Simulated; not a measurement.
**ZrMoC2: energies, forces and stress near the listed structure**

How do energy, forces, pressure and gap of ZrMoC2 change under further strains and shifts, swapped elements, distortions that keep the symmetry, other functionals? Each case is one self-consistent run.

Program: an electronic-structure code. Level of theory: DFT PBEsol, scalar-relativistic, plane waves, PAW. These are calculated values, not measurements.

## 1. Starting point

The structure is trigonal, space group R-3m (No. 166). The conventional cell has a = 3.201 Å, b = 3.201 Å, c = 15.757 Å, α = 90.00°, β = 90.00°, γ = 120.00°. Zr (site symmetry -3m) has 6 C at 2.32 Å as nearest neighbours. Mo (site symmetry -3m) is surrounded by 6 C at 2.22 Å. C (site symmetry 3m) has 3 Mo at 2.22 Å and 3 Zr at 2.32 Å as nearest neighbours.

As a file:

```
CELL_PARAMETERS angstrom
1.60072 0.92418 5.25235
-1.60072 0.92418 5.25235
0.00000 -1.84835 5.25235
ATOMIC_POSITIONS crystal
Zr 0.50000 0.50000 0.50000
Mo 0.00000 0.00000 0.00000
C 0.25564 0.25564 0.25564
C 0.74436 0.74436 0.74436
```

The structure comes from the Materials Project (structure only).

## 2. Functional and cell changed: r2SCAN

The change: strain xx, yy, zz, yz, xz, xy = +4.0, +4.0, +2.5, +0.0, +0.0, +0.0 %; atoms moved by 0.03 Å root mean square, at most 0.04 Å.

Contents of input.yaml:

```yaml
crystal:
  lattice:
    - [1.665038019, 0.9613101484, 5.3846063953]
    - [-1.665038019, 0.9613101484, 5.3846063953]
    - [0.0, -1.9226202969, 5.3846063953]
  atoms:
    - { symbol: Zr, position: [0.5, 0.5, 0.5] }
    - { symbol: Mo, position: [0.0, 0.0, 0.0] }
    - { symbol: C, position: [0.2529484662, 0.2529484662, 0.2529484662] }
    - { symbol: C, position: [0.7470515338, 0.7470515338, 0.7470515338] }
basis:
  ecutwfc: 500
kpoints:
  mp_grid: { grid: [15, 15, 15] }
hamiltonian:
  xc: r2scan
scf:
  occupations: { method: gaussian, width: 0.1 }
output:
  forces: true
  stress: true
  eigenvalues: true
```

Output (excerpt; [...] marks lines left out):

```text
Warning: RAYON_NUM_THREADS=1 ignored (pool sized by the plan → 1); use --threads N
[...]
Pseudopotentials: kind: paw
Pseudopotential: Zr, paw, valence charge 12, recommended cutoff 500 eV (meta_gga), Zr.paw
Pseudopotential: Mo, paw, valence charge 14, recommended cutoff 500 eV (meta_gga), Mo.paw
Pseudopotential: C, paw, valence charge 4, recommended cutoff 500 eV (meta_gga), C.paw
Functional definition: r2SCAN
[...]
Crystal: 4 atoms, lattice volume = 51.712 Å³
Basis set: ecut = 500 eV, 1291 PW (Γ), FFT grids on a1−a3, a2−a3, a3, exchange–correlation on 100×100×180 points (64 copies of the dense FFT grid, shifted against one another)
Bands: 21, of which v1, the nominal top of the filled ones, is band 17 counted from 1 (16 counted from 0)
Symmetry: 12 space group operations
Space group: R-3m (ITA 166), of the structure as read, at distance tolerance 3.7e-5 Å
k-points: 344 of 3375
[...]
SCF iter   1: F=—  HF=-9667.322758 eV  |F-HF|=—  |Δ(HF+E_count)|=         —  Δρ=1.35e-2  dr2=1.19e-1  dr2_τ=2.09e-1  ethr=1.77e-3  ⟨swp⟩=5.1  Hψ=29089  notcnv=0
[...]
SCF iter   8: F=-9667.378700 eV  HF=-9667.378700 eV  |F-HF|=2.11e-9  |Δ(HF+E_count)|=   1.09e-7  Δρ=3.71e-6  dr2=1.35e-8  dr2_τ=5.89e-10  ethr=2.94e-10  ⟨swp⟩=5.0  Hψ=29146  notcnv=0
the search or the solves at the SCF's close seem to have found levels that the self-consistency loop had missed (the run counts 1). By its estimate they hold under 1e-12 electrons; where the run keeps them, the occupations were computed again with them
[...]
SCF converged after 8 iterations
Free energy (F): -9667.378700 eV
[...]
E sigma→0 (E₀):  -9667.374985 eV
Entropy (-TS):   -0.007430 eV (-1.857 meV/atom)
Fermi energy:    15.646586 eV
[...]
--- Forces (eV/Å), atoms counted from 1 ---
  atom   1  Zr    -0.00000000     0.00000000     0.00000000
  atom   2  Mo     0.00000000     0.00000000    -0.00000000
  atom   3  C      0.00000000    -0.00000000     0.55618835
  atom   4  C     -0.00000000     0.00000000    -0.55618835
[...]
--- Stress (GPa, compression-positive) ---
      -27.281629       0.000000       0.000000
        0.000000     -27.281629      -0.000000
        0.000000      -0.000000     -23.503678
  P = ⅓ Tr σ = -26.0223 GPa (-260.223 kbar)
--- Band table (eV; the first three rows and the last of 344) ---
  k-point 0: bands = ["-48.2874", "-35.2010", "-21.5115", "-21.4984", "-21.4984", "-12.6647", "-12.2563", "-12.2563", "2.4480", "5.4941", "9.0125", "11.0928", "11.0928", "14.4829", "14.4829", "14.8672", "15.6759", "15.6759", "15.7479", "16.2747", "16.2747"]
[...]
```

Wall time 48 s (1 thread of an x86-64 CPU, shared host); peak memory 0.8 GiB.

## 3. One element swapped, cell strained: Mo → Ru, first probe

Against the listed cell: Ru takes all sites of Mo, and lengths are scaled by 0.990 as a first guess of the size; strain xx, yy, zz, yz, xz, xy = -1.6, -1.6, -3.1, +0.0, +0.0, +0.0 %; atoms moved by 0.06 Å root mean square, at most 0.08 Å.

Contents of input.yaml:

```yaml
crystal:
  lattice:
    - [1.5587414157, 0.8999397759, 5.0366077949]
    - [-1.5587414157, 0.8999397759, 5.0366077949]
    - [0.0, -1.7998795519, 5.0366077949]
  atoms:
    - { symbol: Zr, position: [0.5, 0.5, 0.5] }
    - { symbol: Ru, position: [0.0, 0.0, 0.0] }
    - { symbol: C, position: [0.2610260676, 0.2610260676, 0.2610260676] }
    - { symbol: C, position: [0.7389739324, 0.7389739324, 0.7389739324] }
basis:
  ecutwfc: 420
kpoints:
  mp_grid: { grid: [6, 6, 6] }
hamiltonian:
  xc: pbesol
scf:
  occupations: { method: gaussian, width: 0.1 }
output:
  forces: true
  stress: true
  eigenvalues: true
```

Output (excerpt; [...] marks lines left out):

```text
Warning: RAYON_NUM_THREADS=1 ignored (pool sized by the plan → 1); use --threads N
[...]
[... 1 set-up line as earlier in the session ...]
Pseudopotential: Zr, paw, valence charge 12, recommended cutoff 420 eV (normal), Zr.paw
Pseudopotential: Ru, paw, valence charge 16, recommended cutoff 420 eV (normal), Ru.paw
Pseudopotential: C, paw, valence charge 4, recommended cutoff 420 eV (normal), C.paw
Functional definition: PBEsol
[...]
Crystal: 4 atoms, lattice volume = 42.391 Å³
Basis set: ecut = 420 eV, 821 PW (Γ), FFT grids on a1−a3, a2−a3, a3, exchange–correlation on 48×48×72 points (8 copies of the dense FFT grid, shifted against one another)
Bands: 22, of which v1, the nominal top of the filled ones, is band 18 counted from 1 (17 counted from 0)
[... 1 set-up line as earlier in the session ...]
Space group: R-3m (ITA 166), of the structure as read, at distance tolerance 3.5e-5 Å
k-points: 32 of 216
[...]
the search or the solves at the SCF's close seem to have found levels that the self-consistency loop had missed (the run counts 1). By its estimate they hold under 1e-12 electrons; where the run keeps them, the occupations were computed again with them
[...]
SCF converged after 7 iterations
Free energy (F): -10438.683655 eV
[...]
E sigma→0 (E₀):  -10438.675360 eV
Entropy (-TS):   -0.016590 eV (-4.148 meV/atom)
Fermi energy:    19.160599 eV
[...]
--- Forces (eV/Å), atoms counted from 1 ---
  atom   1  Zr    -0.00000000     0.00000000     0.00000000
  atom   2  Ru    -0.00000000    -0.00000000     0.00000000
  atom   3  C     -0.00000000     0.00000000    -0.62655385
  atom   4  C      0.00000000    -0.00000000     0.62655385
[...]
--- Stress (GPa, compression-positive) ---
       21.665621       0.000000      -0.000000
        0.000000      21.665621       0.000000
       -0.000000       0.000000      -8.213015
  P = ⅓ Tr σ = 11.7061 GPa (117.061 kbar)
--- Band table (eV; the first three rows and the last of 32) ---
[... band rows left out ...]
[...]
```

Wall time 2.4 s (1 thread of an x86-64 CPU, shared host); peak memory 0.41 GiB.

## 4. Substitution of an element, cell strained: Mo → Ru

input.yaml: that of step 3 with these lines changed.

```diff
@@ -13,3 +13,3 @@
 kpoints:
-  mp_grid: { grid: [6, 6, 6] }
+  mp_grid: { grid: [15, 15, 15] }
 hamiltonian:
```

Output (excerpt; [...] marks lines left out):

```text
Warning: RAYON_NUM_THREADS=1 ignored (pool sized by the plan → 1); use --threads N
[...]
[... 5 set-up lines as earlier in the session ...]
[...]
Crystal: 4 atoms, lattice volume = 42.391 Å³
Basis set: ecut = 420 eV, 821 PW (Γ), FFT grids on a1−a3, a2−a3, a3, exchange–correlation on 48×48×72 points (8 copies of the dense FFT grid, shifted against one another)
Bands: 22, of which v1, the nominal top of the filled ones, is band 18 counted from 1 (17 counted from 0)
[... 2 set-up lines as earlier in the session ...]
k-points: 344 of 3375
[...]
SCF iter   1: F=—  HF=-10438.677030 eV  |F-HF|=—  |Δ(HF+E_count)|=         —  Δρ=1.68e-2  dr2=1.77e-1  ethr=1.77e-3  ⟨swp⟩=5.0  Hψ=31435  notcnv=0
[...]
SCF iter   7: F=-10438.651937 eV  HF=-10438.651937 eV  |F-HF|=4.27e-9  |Δ(HF+E_count)|=   2.82e-8  Δρ=3.55e-6  dr2=6.95e-9  ethr=2.78e-10  ⟨swp⟩=4.2  Hψ=25406  notcnv=0
[...]
SCF converged after 7 iterations
Free energy (F): -10438.651937 eV
[...]
E sigma→0 (E₀):  -10438.644305 eV
Entropy (-TS):   -0.015264 eV (-3.816 meV/atom)
Fermi energy:    19.132099 eV
[...]
--- Forces (eV/Å), atoms counted from 1 ---
  atom   1  Zr    -0.00000000     0.00000000     0.00000000
  atom   2  Ru    -0.00000000    -0.00000000    -0.00000000
  atom   3  C     -0.00000000     0.00000000    -0.73770898
  atom   4  C     -0.00000000    -0.00000000     0.73770898
[...]
--- Stress (GPa, compression-positive) ---
       21.547156       0.000000      -0.000000
        0.000000      21.547156       0.000000
       -0.000000       0.000000      -7.484832
  P = ⅓ Tr σ = 11.8698 GPa (118.698 kbar)
--- Band table (eV; the first three rows and the last of 344) ---
[... band rows left out ...]
[...]
```

Run time: 14 s. Hardware: 1 thread of an x86-64 CPU, shared host; peak memory 0.59 GiB.

## 5. A distortion of lower symmetry

Against the listed cell: strain xx, yy, zz, yz, xz, xy = +0.8, -2.7, +2.3, -3.5, +6.0, -5.7 %; atoms moved by 0.03 Å root mean square, at most 0.04 Å.

Contents of input.yaml:

```yaml
crystal:
  lattice:
    - [1.8763374338, 0.625268518, 5.4351599629]
    - [-1.350524111, 0.8062140252, 5.2430734372]
    - [0.4196100673, -1.9814038153, 5.4358780034]
  atoms:
    - { symbol: Zr, position: [0.5, 0.5, 0.5] }
    - { symbol: Mo, position: [0.0, 0.0, 0.0] }
    - { symbol: C, position: [0.2513595212, 0.2708856122, 0.2466684232] }
    - { symbol: C, position: [0.7486404788, 0.7291143878, 0.7533315768] }
basis:
  ecutwfc: 420
kpoints:
  mp_grid: { grid: [14, 14, 14] }
hamiltonian:
  xc: pbesol
scf:
  occupations: { method: gaussian, width: 0.1 }
output:
  forces: true
  stress: true
  eigenvalues: true
```

Output (excerpt; [...] marks lines left out):

```text
Warning: RAYON_NUM_THREADS=1 ignored (pool sized by the plan → 1); use --threads N
[...]
[... 2 set-up lines as earlier in the session ...]
Pseudopotential: Mo, paw, valence charge 14, recommended cutoff 420 eV (normal), Mo.paw
[... 2 set-up lines as earlier in the session ...]
[...]
Crystal: 4 atoms, lattice volume = 46.387 Å³
Basis set: ecut = 420 eV, 901 PW (Γ), FFT grids on a1−a3, −a1+a2, a2, exchange–correlation on 40×48×80 points (8 copies of the dense FFT grid, shifted against one another)
Bands: 21, of which v1, the nominal top of the filled ones, is band 17 counted from 1 (16 counted from 0)
Symmetry: 2 space group operations
Space group: P-1 (ITA 2), of the structure as read, at distance tolerance 3.6e-5 Å
k-points: 1376 of 2744
[...]
SCF iter   1: F=—  HF=-9520.613063 eV  |F-HF|=—  |Δ(HF+E_count)|=         —  Δρ=8.07e-3  dr2=2.78e-2  ethr=1.77e-3  ⟨swp⟩=5.1  Hψ=123224  notcnv=0
[...]
SCF iter   6: F=-9520.607136 eV  HF=-9520.607136 eV  |F-HF|=6.42e-10  |Δ(HF+E_count)|=   1.57e-8  Δρ=3.27e-6  dr2=3.46e-9  ethr=2.94e-10  ⟨swp⟩=4.3  Hψ=96812  notcnv=0
[...]
SCF converged after 6 iterations
Free energy (F): -9520.607136 eV
[...]
E sigma→0 (E₀):  -9520.602780 eV
Entropy (-TS):   -0.008711 eV (-2.178 meV/atom)
Fermi energy:    17.574722 eV
[...]
--- Forces (eV/Å), atoms counted from 1 ---
  atom   1  Zr     0.00000000     0.00000000     0.00000000
  atom   2  Mo     0.00000000     0.00000000     0.00000000
  atom   3  C      0.51197647    -0.33956496    -0.31517915
  atom   4  C     -0.51197647     0.33956496     0.31517915
[...]
--- Stress (GPa, compression-positive) ---
       -9.869796      16.169077     -17.497885
       16.169077       1.671778      10.422973
      -17.497885      10.422973     -11.316947
  P = ⅓ Tr σ = -6.5050 GPa (-65.050 kbar)
--- Band table (eV; the first three rows and the last of 1376) ---
[... band rows left out ...]
[...]
```

Wall time 57 s (1 thread of an x86-64 CPU, shared host); peak memory 1.3 GiB.

## 6. A change within the space group

Against the listed cell: strain xx, yy, zz, yz, xz, xy = +2.0, +2.0, +8.0, +0.0, +0.0, +0.0 %; atoms moved by 0.25 Å root mean square, at most 0.35 Å.

Contents of input.yaml:

```yaml
crystal:
  lattice:
    - [1.6329755764, 0.9427988886, 5.6733281939]
    - [-1.6329755764, 0.9427988886, 5.6733281939]
    - [0.0, -1.8855977772, 5.6733281939]
  atoms:
    - { symbol: Zr, position: [0.5, 0.5, 0.5] }
    - { symbol: Mo, position: [0.0, 0.0, 0.0] }
    - { symbol: C, position: [0.2780787815, 0.2780787815, 0.2780787815] }
    - { symbol: C, position: [0.7219212185, 0.7219212185, 0.7219212185] }
basis:
  ecutwfc: 420
kpoints:
  mp_grid: { grid: [15, 15, 15] }
hamiltonian:
  xc: pbesol
scf:
  occupations: { method: gaussian, width: 0.1 }
output:
  forces: true
  stress: true
  eigenvalues: true
```

Output (excerpt; [...] marks lines left out):

```text
Warning: RAYON_NUM_THREADS=1 ignored (pool sized by the plan → 1); use --threads N
[...]
[... 5 set-up lines as earlier in the session ...]
[...]
Crystal: 4 atoms, lattice volume = 52.407 Å³
Basis set: ecut = 420 eV, 1039 PW (Γ), FFT grids on a1−a3, a2−a3, a3, exchange–correlation on 48×48×80 points (8 copies of the dense FFT grid, shifted against one another)
Bands: 21, of which v1, the nominal top of the filled ones, is band 17 counted from 1 (16 counted from 0)
[... 2 set-up lines as earlier in the session ...]
k-points: 344 of 3375
[...]
SCF iter   1: F=—  HF=-9518.816493 eV  |F-HF|=—  |Δ(HF+E_count)|=         —  Δρ=1.17e-2  dr2=1.45e-1  ethr=1.77e-3  ⟨swp⟩=4.9  Hψ=29555  notcnv=0
[...]
SCF iter   6: F=-9518.796734 eV  HF=-9518.796734 eV  |F-HF|=5.62e-9  |Δ(HF+E_count)|=   8.15e-8  Δρ=6.43e-6  dr2=2.17e-8  ethr=2.94e-10  ⟨swp⟩=5.6  Hψ=31561  notcnv=0
[...]
SCF converged after 6 iterations
Free energy (F): -9518.796734 eV
[...]
E sigma→0 (E₀):  -9518.794772 eV
Entropy (-TS):   -0.003926 eV (-0.981 meV/atom)
Fermi energy:    15.460455 eV
[...]
--- Forces (eV/Å), atoms counted from 1 ---
  atom   1  Zr     0.00000000     0.00000000    -0.00000000
  atom   2  Mo    -0.00000000    -0.00000000     0.00000000
  atom   3  C     -0.00000000     0.00000000    -4.45055286
  atom   4  C      0.00000000    -0.00000000     4.45055286
[...]
--- Stress (GPa, compression-positive) ---
      -14.093238       0.000000       0.000000
        0.000000     -14.093238       0.000000
        0.000000       0.000000     -26.269002
  P = ⅓ Tr σ = -18.1518 GPa (-181.518 kbar)
--- Band table (eV; the first three rows and the last of 344) ---
[... band rows left out ...]
[...]
```

Run time: 17 s. Hardware: 1 thread of an x86-64 CPU, shared host; peak memory 0.64 GiB.

## 7. A distortion that keeps the symmetry

The change: strain xx, yy, zz, yz, xz, xy = -3.2, -3.2, -0.2, +0.0, +0.0, +0.0 %; atoms moved by 0.03 Å root mean square, at most 0.04 Å.

Contents of input.yaml:

```yaml
crystal:
  lattice:
    - [1.5487936565, 0.8941964345, 5.2395364284]
    - [-1.5487936565, 0.8941964345, 5.2395364284]
    - [0.0, -1.788392869, 5.2395364284]
  atoms:
    - { symbol: Zr, position: [0.5, 0.5, 0.5] }
    - { symbol: Mo, position: [0.0, 0.0, 0.0] }
    - { symbol: C, position: [0.2529484662, 0.2529484662, 0.2529484662] }
    - { symbol: C, position: [0.7470515338, 0.7470515338, 0.7470515338] }
basis:
  ecutwfc: 420
kpoints:
  mp_grid: { grid: [15, 15, 15] }
hamiltonian:
  xc: pbesol
scf:
  occupations: { method: gaussian, width: 0.1 }
output:
  forces: true
  stress: true
  eigenvalues: true
```

Output (excerpt; [...] marks lines left out):

```text
Warning: RAYON_NUM_THREADS=1 ignored (pool sized by the plan → 1); use --threads N
[...]
[... 5 set-up lines as earlier in the session ...]
[...]
Crystal: 4 atoms, lattice volume = 43.538 Å³
Basis set: ecut = 420 eV, 845 PW (Γ), FFT grids on a1−a3, a2−a3, a3, exchange–correlation on 48×48×80 points (8 copies of the dense FFT grid, shifted against one another)
Bands: 21, of which v1, the nominal top of the filled ones, is band 17 counted from 1 (16 counted from 0)
[... 2 set-up lines as earlier in the session ...]
k-points: 344 of 3375
[...]
the search or the solves at the SCF's close seem to have found levels that the self-consistency loop had missed (the run counts 1). By its estimate they hold under 1e-12 electrons; where the run keeps them, the occupations were computed again with them
[...]
SCF converged after 6 iterations
Free energy (F): -9521.325002 eV
[...]
E sigma→0 (E₀):  -9521.321773 eV
Entropy (-TS):   -0.006457 eV (-1.614 meV/atom)
Fermi energy:    18.927258 eV
[...]
--- Forces (eV/Å), atoms counted from 1 ---
  atom   1  Zr    -0.00000000     0.00000000     0.00000000
  atom   2  Mo     0.00000000     0.00000000     0.00000000
  atom   3  C      0.00000000    -0.00000000     0.79593754
  atom   4  C     -0.00000000     0.00000000    -0.79593754
[...]
--- Stress (GPa, compression-positive) ---
       14.448899       0.000000      -0.000000
        0.000000      14.448899      -0.000000
       -0.000000      -0.000000       2.411781
  P = ⅓ Tr σ = 10.4365 GPa (104.365 kbar)
--- Band table (eV; the first three rows and the last of 344) ---
[... band rows left out ...]
[...]
```

Run time: 20 s. Hardware: 1 thread of an x86-64 CPU, shared host; peak memory 0.62 GiB.

## 8. Results

| step | case | energy (meV/atom) | pressure (GPa) | largest force (eV/Å) | gap on the mesh (eV) |
| --- | --- | --- | --- | --- | --- |
| 2 | functional and cell changed: r2SCAN | n/a | -26.0 | 0.56 | 0.00 |
| 4 | substitution of an element, cell strained: Mo → Ru | n/a | 11.9 | 0.74 | 0.00 |
| 5 | a distortion of lower symmetry | +0.0 | -6.5 | 0.69 | 0.00 |
| 6 | a change within the space group | +452.0* | -18.2 | 4.45 | 0.00 |
| 7 | a distortion that keeps the symmetry | -179.7* | 10.4 | 0.80 | 0.00 |

Energies are counted from step 5, with the smearing taken to zero; a star marks another k mesh, which can shift energies by itself, so starred rows don't rank against the others. Other atoms or functionals have another zero of energy (n/a). A gap of 0.00 means none on the mesh at this level.

**Reading.** Among the distorted cells of the listed formula and level the largest force, 4.45 eV/Å, comes in step 6, shared by 2 atoms. The distorted cells of the listed formula and level show no gap on the mesh.
